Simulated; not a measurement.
# Y2Be2Pb: a trial structure relaxed, part 3 of 3

The task: take a trial cell of Y2Be2Pb to zero force and stress.

DFT PBE, scalar-relativistic, plane waves, PAW. The steps go on from the part before.

### Step 4. Full relaxation

The end of the coarse run is made exact in the group found at a tolerance of 0.06 Å and reduced to its primitive cell.

The input, input.yaml:

```yaml
crystal:
  lattice:
    - [-2.3077681306, 2.3077681306, 5.3872395328]
    - [2.3077681306, -2.3077681306, 5.3872395328]
    - [2.3077681306, 2.3077681306, -5.3872395328]
  atoms:
    - { symbol: "Y", position: [0.75, 0.25, 0.5] }
    - { symbol: "Y", position: [0.25, 0.75, 0.5] }
    - { symbol: Be, position: [0.4059285877, 0.4059285877, 0.0] }
    - { symbol: Be, position: [0.5940714123, 0.5940714123, 0.0] }
    - { symbol: Pb, position: [0.0, 0.0, 0.0] }
basis:
  ecutwfc: 420
kpoints:
  mp_grid: { grid: [12, 12, 12] }
hamiltonian:
  xc: pbe
scf:
  occupations: { method: gaussian, width: 0.1 }
output:
  forces: true
  stress: true
  eigenvalues: true
relax:
  adjacent_minimum: "off"
  f_tol: 0.01
  max_steps: 80
  cell: { stress_tol: 0.05 }
```

Command:

```console
$ dft run input.yaml --threads 1 --pin off --max-ram 2560MiB --backend cpu --events-out ev --progress --plain --runs-dir out
```

Standard output:

```text
Warning: RAYON_NUM_THREADS=1 ignored (pool sized by the plan → 1); use --threads N
Engine: dft, x86_64-unknown-linux-gnu
Pseudopotentials: kind: paw
Pseudopotential: Y, paw, valence charge 11, recommended cutoff 420 eV (normal), Y.paw
Pseudopotential: Be, paw, valence charge 2, recommended cutoff 420 eV (normal), Be.paw
Pseudopotential: Pb, paw, valence charge 14, recommended cutoff 420 eV (normal), Pb.paw
Functional definition: PBE
  parameter kappa = 0.804
  parameter beta = 0.06672455060314922
  exchange = pbe_x(kappa = kappa, mu = beta*pi^2/3)
  correlation = pbe_c(beta = beta)
Crystal: 5 atoms, lattice volume = 114.765 Å³
Basis set: ecut = 420 eV, 2259 PW (Γ), exchange–correlation on 90×90×90 points (8 copies of the dense FFT grid, shifted against one another)
Bands: 25, of which v1, the nominal top of the filled ones, is band 20 counted from 1 (19 counted from 0)
Symmetry: 16 space group operations
Space group: I4/mmm (ITA 139), of the structure as read, at distance tolerance 4.9e-5 Å
k-points: 163 of 1728
Non-local potential: Y, projectors of the file, l = 0: 3, l = 1: 2, l = 2: 2, l = 3: 1
Non-local potential: Be, projectors of the file, l = 0: 2, l = 1: 2, l = 2: 1
Non-local potential: Pb, projectors of the file, l = 0: 2, l = 1: 2, l = 2: 2, l = 3: 2
PAW form: soft (Blöchl's): semilocal exchange-correlation on the pseudo side does not see the compensation charge
PAW one-centre angular grid: Y, 590 points (default); XC on 64 Gauss nodes
PAW one-centre angular grid: Be, 110 points (default); XC on 64 Gauss nodes
PAW one-centre angular grid: Pb, 590 points (default); XC on 64 Gauss nodes
Initial density: superposition of atomic densities (neutral atoms: chi_scale 0, normalization atom), corrected by the library's trained network
Initial wavefunctions: pseudopotential atomic-orbital guess
Functional: x = pbe(κ = 0.804, μ = 0.2195149727645171), c = pbe(β = 0.06672455060314922)
SCF iter   1: F=—  HF=-19787.720761 eV  |F-HF|=—  |Δ(HF+E_count)|=         —  Δρ=3.28e-3  dr2=2.96e-2  ethr=1.77e-3  ⟨swp⟩=6.2  Hψ=20381  notcnv=0
preconditioner: auto → Kerker (q_TF=auto, 2.289 Å⁻¹)  [metal: Δε(μ)=0.005 eV  Ē_g=9.875 eV  σ=0.100 eV  W_gap=0.03  n_scr=30 (ndim 8)  ℏωp=17.0 eV  f_vac=0.000  D(μ)=4.15/eV (n_scr^D=32)]
SCF iter   2: F=—  HF=-19787.718358 eV  |F-HF|=—  |Δ(HF+E_count)|=   2.40e-3  Δρ=1.89e-3  dr2=8.33e-3  ethr=7.40e-5  ⟨swp⟩=1.1  Hψ=5427  notcnv=0
SCF iter   3: F=—  HF=-19787.717104 eV  |F-HF|=—  |Δ(HF+E_count)|=   1.25e-3  Δρ=4.21e-4  dr2=6.12e-4  ethr=2.08e-5  ⟨swp⟩=2.0  Hψ=4794  notcnv=0
SCF iter   4: F=—  HF=-19787.717014 eV  |F-HF|=—  |Δ(HF+E_count)|=   9.02e-5  Δρ=1.43e-4  dr2=3.02e-5  ethr=1.53e-6  ⟨swp⟩=2.0  Hψ=4702  notcnv=0
SCF iter   5: F=—  HF=-19787.717018 eV  |F-HF|=—  |Δ(HF+E_count)|=   3.50e-6  Δρ=2.54e-5  dr2=7.75e-7  ethr=7.54e-8  ⟨swp⟩=2.0  Hψ=5318  notcnv=0
SCF iter   6: F=-19787.717018 eV  HF=-19787.717018 eV  |F-HF|=9.35e-10  |Δ(HF+E_count)|=   1.17e-7  Δρ=8.16e-6  dr2=8.66e-8  ethr=2.50e-10  ⟨swp⟩=7.3  Hψ=19613  notcnv=0
SCF 1 converged in 6 iterations: F = -19787.717018 eV  dr2 = 8.66e-8
relax step   1: F+E_penalty+E_count = -19787.71701777 eV  Δ(F+E_penalty+E_count) = +0.000e0 eV  max|allowed force component| = 4.507e-2 eV/Å  Δτ_max = 0.0000 Å  P = +0.005 GPa  Ω = 114.765 Å³  (6 SCF iters, dr2 threshold 1.00e-7 eV, accepted)
Crystal: 5 atoms, lattice volume = 115.024 Å³
Basis set: ecut = 420 eV, 2257 PW (Γ), exchange–correlation on 90×90×90 points (8 copies of the dense FFT grid, shifted against one another)
Initial density: handed on by an earlier stage of this run
Initial wavefunctions: those handed on with the density
iter 1 solved again at ethr=3.49e-6 eV; its pass at ethr=3.10e-3 eV (dr2=1.40e-3 eV) is discarded
SCF iter   1: F=—  HF=-19787.718034 eV  |F-HF|=—  |Δ(HF+E_count)|=         —  Δρ=6.05e-4  dr2=1.54e-3  ethr=3.49e-6  ⟨swp⟩=2.0  Hψ=23016  notcnv=0
preconditioner: auto → Kerker (q_TF=auto, 2.288 Å⁻¹)  [metal: Δε(μ)=0.007 eV  Ē_g=9.893 eV  σ=0.100 eV  W_gap=0.04  n_scr=30 (ndim 8)  ℏωp=17.0 eV  f_vac=0.000  D(μ)=4.31/eV (n_scr^D=32)]
SCF iter   2: F=—  HF=-19787.717832 eV  |F-HF|=—  |Δ(HF+E_count)|=   2.02e-4  Δρ=2.68e-4  dr2=2.98e-4  ethr=3.49e-6  ⟨swp⟩=1.5  Hψ=4205  notcnv=0
SCF iter   3: F=—  HF=-19787.717767 eV  |F-HF|=—  |Δ(HF+E_count)|=   6.53e-5  Δρ=8.12e-5  dr2=3.21e-5  ethr=7.45e-7  ⟨swp⟩=1.7  Hψ=4237  notcnv=0
SCF iter   4: F=—  HF=-19787.717764 eV  |F-HF|=—  |Δ(HF+E_count)|=   3.26e-6  Δρ=2.75e-5  dr2=1.34e-6  ethr=8.04e-8  ⟨swp⟩=2.0  Hψ=4792  notcnv=0
SCF iter   5: F=-19787.717763 eV  HF=-19787.717763 eV  |F-HF|=2.97e-9  |Δ(HF+E_count)|=   2.85e-7  Δρ=6.26e-6  dr2=4.66e-8  ethr=6.19e-10  ⟨swp⟩=6.6  Hψ=17407  notcnv=0
SCF 2 converged in 5 iterations: F = -19787.717763 eV  dr2 = 4.66e-8
relax step   2: F+E_penalty+E_count = -19787.71776332 eV  Δ(F+E_penalty+E_count) = -7.456e-4 eV  max|allowed force component| = 5.770e-3 eV/Å  Δτ_max = 0.0009 Å  P = -0.087 GPa  Ω = 115.024 Å³  energy of the carried Pulay correction = -2.085e-5 eV  (5 SCF iters, dr2 threshold 2.48e-7 eV, accepted)
Crystal: 5 atoms, lattice volume = 114.719 Å³
iter 1 solved again at ethr=5.28e-7 eV; its pass at ethr=3.10e-3 eV (dr2=2.11e-4 eV) is discarded
SCF iter   1: F=—  HF=-19787.717882 eV  |F-HF|=—  |Δ(HF+E_count)|=         —  Δρ=2.03e-4  dr2=2.36e-4  ethr=5.28e-7  ⟨swp⟩=2.2  Hψ=22269  notcnv=0
preconditioner: auto → Kerker (q_TF=auto, 2.289 Å⁻¹)  [metal: Δε(μ)=0.002 eV  Ē_g=9.883 eV  σ=0.100 eV  W_gap=0.01  n_scr=30 (ndim 8)  ℏωp=17.0 eV  f_vac=0.000  D(μ)=4.28/eV (n_scr^D=32)]
SCF iter   2: F=—  HF=-19787.717844 eV  |F-HF|=—  |Δ(HF+E_count)|=   3.78e-5  Δρ=1.14e-4  dr2=7.12e-5  ethr=5.28e-7  ⟨swp⟩=1.8  Hψ=4265  notcnv=0
SCF iter   3: F=—  HF=-19787.717807 eV  |F-HF|=—  |Δ(HF+E_count)|=   3.66e-5  Δρ=2.48e-5  dr2=3.09e-6  ethr=1.78e-7  ⟨swp⟩=2.0  Hψ=4992  notcnv=0
SCF iter   4: F=—  HF=-19787.717829 eV  |F-HF|=—  |Δ(HF+E_count)|=   2.22e-5  Δρ=8.54e-6  dr2=1.18e-7  ethr=7.73e-9  ⟨swp⟩=2.0  Hψ=5015  notcnv=0
SCF iter   5: F=-19787.717829 eV  HF=-19787.717829 eV  |F-HF|=1.64e-9  |Δ(HF+E_count)|=  1.96e-10  Δρ=1.93e-6  dr2=6.92e-9  ethr=6.53e-11  ⟨swp⟩=6.0  Hψ=15372  notcnv=0
SCF 3 converged in 5 iterations: F = -19787.717829 eV  dr2 = 6.92e-9
relax step   3: F+E_penalty+E_count = -19787.71782939 eV  Δ(F+E_penalty+E_count) = -6.607e-5 eV  max|allowed force component| = 8.417e-3 eV/Å  Δτ_max = 0.0004 Å  P = +0.040 GPa  Ω = 114.719 Å³  energy of the carried Pulay correction = +3.764e-6 eV  (5 SCF iters, dr2 threshold 2.61e-8 eV, accepted)
Initial wavefunctions: pseudopotential atomic-orbital guess (no wavefunctions were taken with the density)
iter 1 solved again at ethr=3.41e-7 eV; its pass at ethr=3.10e-3 eV (dr2=1.37e-4 eV) is discarded
SCF iter   1: F=—  HF=-19787.717772 eV  |F-HF|=—  |Δ(HF+E_count)|=         —  Δρ=8.91e-6  dr2=1.15e-8  ethr=3.41e-7  ⟨swp⟩=3.0  Hψ=30191  notcnv=0
eigensolver tolerance schedule: the retry pair's looser diagonalisation over-reported the residual by 11908.49 of it (diagonalisation noise at an unbounded share of the residual, at the tolerance the schedule requests for it); recorded, not acted on — ethr = c·dr2/N_el stays at c = 1.0e-1
preconditioner: auto → Kerker (q_TF=auto, 2.289 Å⁻¹)  [metal: Δε(μ)=0.004 eV  Ē_g=9.889 eV  σ=0.100 eV  W_gap=0.02  n_scr=30 (ndim 8)  ℏωp=17.0 eV  f_vac=0.000  D(μ)=4.29/eV (n_scr^D=32)]
SCF iter   2: F=—  HF=-19787.717826 eV  |F-HF|=—  |Δ(HF+E_count)|=   5.32e-5  Δρ=4.59e-6  dr2=4.10e-9  ethr=2.87e-11  ⟨swp⟩=3.2  Hψ=9258  notcnv=0
SCF iter   3: F=—  HF=-19787.717826 eV  |F-HF|=—  |Δ(HF+E_count)|=   1.14e-7  Δρ=5.25e-7  dr2=4.12e-10  ethr=1.03e-11  ⟨swp⟩=2.0  Hψ=5144  notcnv=0
SCF iter   4: F=—  HF=-19787.717826 eV  |F-HF|=—  |Δ(HF+E_count)|=  2.22e-10  Δρ=3.28e-7  dr2=1.37e-10  ethr=1.03e-12  ⟨swp⟩=1.0  Hψ=4078  notcnv=0
SCF iter   5: F=-19787.717826 eV  HF=-19787.717826 eV  |F-HF|=3.64e-12  |Δ(HF+E_count)|=  3.24e-10  Δρ=8.95e-8  dr2=1.45e-11  ethr=1.00e-12  ⟨swp⟩=5.1  Hψ=15040  notcnv=0
SCF 4 converged in 5 iterations: F = -19787.717826 eV  dr2 = 1.45e-11
relax step   4: F+E_penalty+E_count = -19787.71782570 eV  Δ(F+E_penalty+E_count) = +3.697e-6 eV  max|allowed force component| = 8.438e-3 eV/Å  Δτ_max = 0.0000 Å  P = +0.040 GPa  Ω = 114.719 Å³  stress off target by 4.94e-2 GPa  SCF on the basis re-selected at this cell (its energy is not comparable with the rows above)  (5 SCF iters)
basis re-selected at this cell: Δ(F+E_penalty+E_count) = +3.697e-6 eV, ΔP = -0.000 GPa vs the last step (what re-selecting the basis moved, of the pressure what is left beyond the Pulay correction that the steps carried, after the strain that the cell walked since its last selection, with what the two solves' SCF thresholds leave and, on support functions, any second-order correction that the steps lacked; it is no measure of the basis error at this ecutwfc). This SCF's stress stands 4.94e-2 GPa from its target on what of the cell is left free (relax.cell.stress_tol is 5.00e-2 GPa) and its largest allowed force component is 8.44e-3 eV/Å (relax.f_tol is 1.00e-2 eV/Å): within both
SCF converged after 5 iterations
Free energy (F): -19787.717826 eV
Harris-Foulkes:  -19787.717826 eV  (|F-HF|=3.64e-12)
Internal energy: -19787.696384 eV  (E = F + TS)
E sigma→0 (E₀):  -19787.707105 eV
Entropy (-TS):   -0.021442 eV (-4.288 meV/atom)
Fermi energy:    9.066465 eV
--- Per-component energies (eV) ---
  E_band       = -284.086254
  E_kinetic    = 936.240600
  E_local      = -2460.380937  (includes V_loc(G=0)·N_el)
  E_nonlocal   = 460.848322
  E_hartree    = 897.670352
  E_xc         = -603.573531
  E_vxc        = -568.046726  (∫ρ·V_xc dr)
  E_paw        = -16177.897697  (= ΣΔE_a)
  E_vpaw       = -448.088268  (= ΣTr[D̂ρ^β])
  E_aug_tail   = 0.000051  (compensation charges beyond the density's cutoff)
  E_ewald      = -2840.603543
  E_smearing   = -0.021442  (= −TS)
  E_closure    = 0.000000  (closes the sum)
  Σ components = -19787.717826   (vs F -19787.717826, Δ=0.00e0)
--- Forces (eV/Å), atoms counted from 1 ---
  atom   1  Y      0.00000000    -0.00000000     0.00000000
  atom   2  Y      0.00000000     0.00000000     0.00000000
  atom   3  Be    -0.00000000     0.00000000     0.00843753
  atom   4  Be    -0.00000000     0.00000000    -0.00843753
  atom   5  Pb     0.00000000     0.00000000    -0.00000000
  max |Σ_I F_I| component: 9.11e-18 eV/Å
--- Stress (GPa, compression-positive) ---
        0.034955       0.000000       0.000000
        0.000000       0.034955       0.000000
        0.000000       0.000000       0.049398
  P = ⅓ Tr σ = 0.0398 GPa (0.398 kbar)
--- Band table (eV; the first three rows and the last of 163) ---
  k-point 0: bands = ["-33.5035", "-33.3726", "-13.7709", "-13.7709", "-13.6000", "-13.4294", "-13.1723", "-13.1723", "-7.4940", "-7.4596", "-7.4596", "-7.4588", "-7.4338", "0.0901", "5.8085", "6.3320", "7.1554", "7.1554", "7.1761", "7.5158", "8.8698", "11.4125", "11.4125", "12.0002", "12.1075"]
  k-point 1: bands = ["-33.4990", "-33.3770", "-13.7780", "-13.7287", "-13.5942", "-13.4350", "-13.2226", "-13.1680", "-7.4925", "-7.4602", "-7.4597", "-7.4596", "-7.4328", "0.1583", "5.6055", "6.4145", "6.8169", "7.1482", "7.5026", "7.9699", "8.9389", "11.0171", "11.3036", "11.8401", "12.1658"]
  k-point 2: bands = ["-33.4869", "-33.3888", "-13.7974", "-13.6118", "-13.5781", "-13.4505", "-13.3575", "-13.1560", "-7.4882", "-7.4621", "-7.4621", "-7.4596", "-7.4302", "0.3497", "5.1544", "6.6402", "7.0396", "7.1109", "7.4594", "8.7212", "9.1995", "10.2675", "11.0676", "11.0684", "12.1450"]
  k-point 162: bands = ["-33.5034", "-33.3727", "-13.7701", "-13.7701", "-13.6095", "-13.4250", "-13.1727", "-13.1727", "-7.4997", "-7.4642", "-7.4642", "-7.4586", "-7.4332", "0.5126", "4.1836", "5.6881", "8.3291", "8.3291", "8.4002", "8.8846", "9.0400", "9.0400", "9.4565", "10.6369", "11.6352"]
--- Relaxed structure (3 steps of the walk, 3 accepted, 1 SCFs on fresh bases) ---
  F+E_penalty+E_count = -19787.71782570 eV   max|allowed force component| = 8.438e-3 eV/Å   (the final SCF, on the basis selected at the relaxed cell)
  cell:  # Å, volume = 114.7186 Å³
    - [-2.3135798027583685, 2.3135798027583685, 5.358027617883072]
    - [2.3135798027583685, -2.3135798027583685, 5.358027617883072]
    - [2.3135798027583685, 2.3135798027583685, -5.358027617883072]
  atoms:
    - { symbol: Y, position: [0.75, 0.24999999999999992, 0.49999999999999994] }
    - { symbol: Y, position: [0.24999999999999992, 0.75, 0.49999999999999994] }
    - { symbol: Be, position: [0.4058092175706232, 0.4058092175706232, -2.8882984726761605e-35] }
    - { symbol: Be, position: [0.5941907824293768, 0.5941907824293768, -2.651953507361238e-35] }
    - { symbol: Pb, position: [1.0062687633289644e-21, 1.0062687633289597e-21, -3.700021181137069e-36] }
```

Wall time 46 s (1 thread of Intel Xeon 6975P-C (Granite Rapids), shared host); peak memory 0.79 GiB.

Step by step:

| step | energy from step 1 (eV/cell) | largest force component (eV/Å) | pressure (GPa) | volume (Å³) |
| --- | --- | --- | --- | --- |
| 1 | 0.0000 | 0.0451 | 0.01 | 114.77 |
| 2 | -0.0007 | 0.0058 | -0.09 | 115.02 |
| 3 | -0.0008 | 0.0084 | 0.04 | 114.72 |
| 4 | -0.0008 | 0.0084 | 0.04 | 114.72 |

Step 1 is the start. Step 4 repeats the geometry before it on a plane-wave basis chosen anew for that cell, so its energy need not be comparable with the rows above.

Lengths and angles in the start's conventional setting:

|  | before | after | change |
| --- | --- | --- | --- |
| a (Å) | 4.616 | 4.627 | +0.3 % |
| b (Å) | 4.616 | 4.627 | +0.3 % |
| c (Å) | 10.774 | 10.716 | -0.5 % |
| volume (Å³/atom) | 22.95 | 22.94 | 0.0 % |
| shortest distance (Å) | 2.027 | 2.019 | -0.4 % |
| space group (0.01 Å) | I4/mmm | I4/mmm | same |

The run keeps the 16 symmetry operations of the start, so it could not have lowered the symmetry.

### Step 5. A run with other settings

The input, input.yaml:

```yaml
crystal:
  lattice:
    - [-1.61950586, 1.61950586, 3.75061933]
    - [1.61950586, -1.61950586, 3.75061933]
    - [1.61950586, 1.61950586, -3.75061933]
  atoms:
    - { symbol: "Y", position: [0.75, 0.25, 0.5] }
    - { symbol: "Y", position: [0.25, 0.75, 0.5] }
    - { symbol: Be, position: [0.4058092176, 0.4058092176, 0.0] }
    - { symbol: Be, position: [0.5941907824, 0.5941907824, 0.0] }
    - { symbol: Pb, position: [0.0, 0.0, 0.0] }
basis:
  ecutwfc: 420
kpoints:
  mp_grid: { grid: [12, 12, 12] }
hamiltonian:
  xc: pbe
scf:
  occupations: { method: gaussian, width: 0.1 }
  max_iter: 50
output:
  forces: true
  eigenvalues: true
  stress: true
```

Command:

```console
$ dft run input.yaml --threads 1 --pin off --max-ram 2560MiB --backend cpu --events-out ev --progress --plain --runs-dir out
```

Standard output (excerpt; [...] marks lines left out):

```text
Warning: RAYON_NUM_THREADS=1 ignored (pool sized by the plan → 1); use --threads N
[...]
[... 5 set-up lines as earlier in the session ...]
[...]
Crystal: 5 atoms, lattice volume = 39.348 Å³
[...]
  atom   2  Y      0.00000000     0.00000000     0.00000000
  atom   3  Be     0.00000000     0.00000000    -0.39053840
  atom   4  Be     0.00000000    -0.00000000     0.39053840
  atom   5  Pb     0.00000000     0.00000000    -0.00000000
[...]
--- Stress (GPa, compression-positive) ---
      380.469145      -0.000000       0.000000
       -0.000000     380.469145       0.000000
        0.000000       0.000000     424.597541
  P = ⅓ Tr σ = 395.1786 GPa (3951.786 kbar)
--- Band table (eV; the first three rows and the last of 163) ---
[... band rows left out ...]
[...]
```

Wall time 5.6 s (1 thread of Intel Xeon 6975P-C (Granite Rapids), shared host); peak memory 0.52 GiB.

### Step 6. A look at that input

This run ends as converged. It gives a pressure of 395 GPa, far from the sound run.

The structure is squeezed far below its natural size. The shortest distance in the input is 1.41 Å, between atoms 3 (Be) and 4 (Be).

What to do: use the intended lattice or bond lengths.

```csv
run,ending,energy change,pressure (GPa),gap (eV),force (eV/Å),cycles,time
step 4,converged,0,0.0,0.00,0.01,-,46 s
altered,converged,+7.66 eV/atom,395.2,0.00,0.39,7,5.6 s
```

Changing the structure moves the energy by +7.66 eV/atom, and the pressure goes from 0.0 to 395.2 GPa and the largest force goes from 0.01 to 0.39 eV/Å.

### Step 7. What came out

The summary covers parts 1 to 3. Changes of volume or cell count from the first structure of part 1.

| quantity | value |
| --- | --- |
| symmetry at the end (tolerance 0.05 Å) | space group I4/mmm (No. 139) |
| conventional cell | a = 4.627 Å, b = 4.627 Å, c = 10.716 Å, α = 90.00°, β = 90.00°, γ = 90.00° |
| volume | 22.94 Å³/atom |
| energy over the elements | +0.31 eV/atom |
| gap on the mesh | none (metal) |

The space group I4/mmm (No. 139) is kept, and the volume per atom grows by 22.8 % from the first guess. The formation energy is positive, so the separate elements lie lower. No finished test with a distortion of lower symmetry is shown, so the end may be a saddle point. Spin-orbit coupling is left out for Pb.
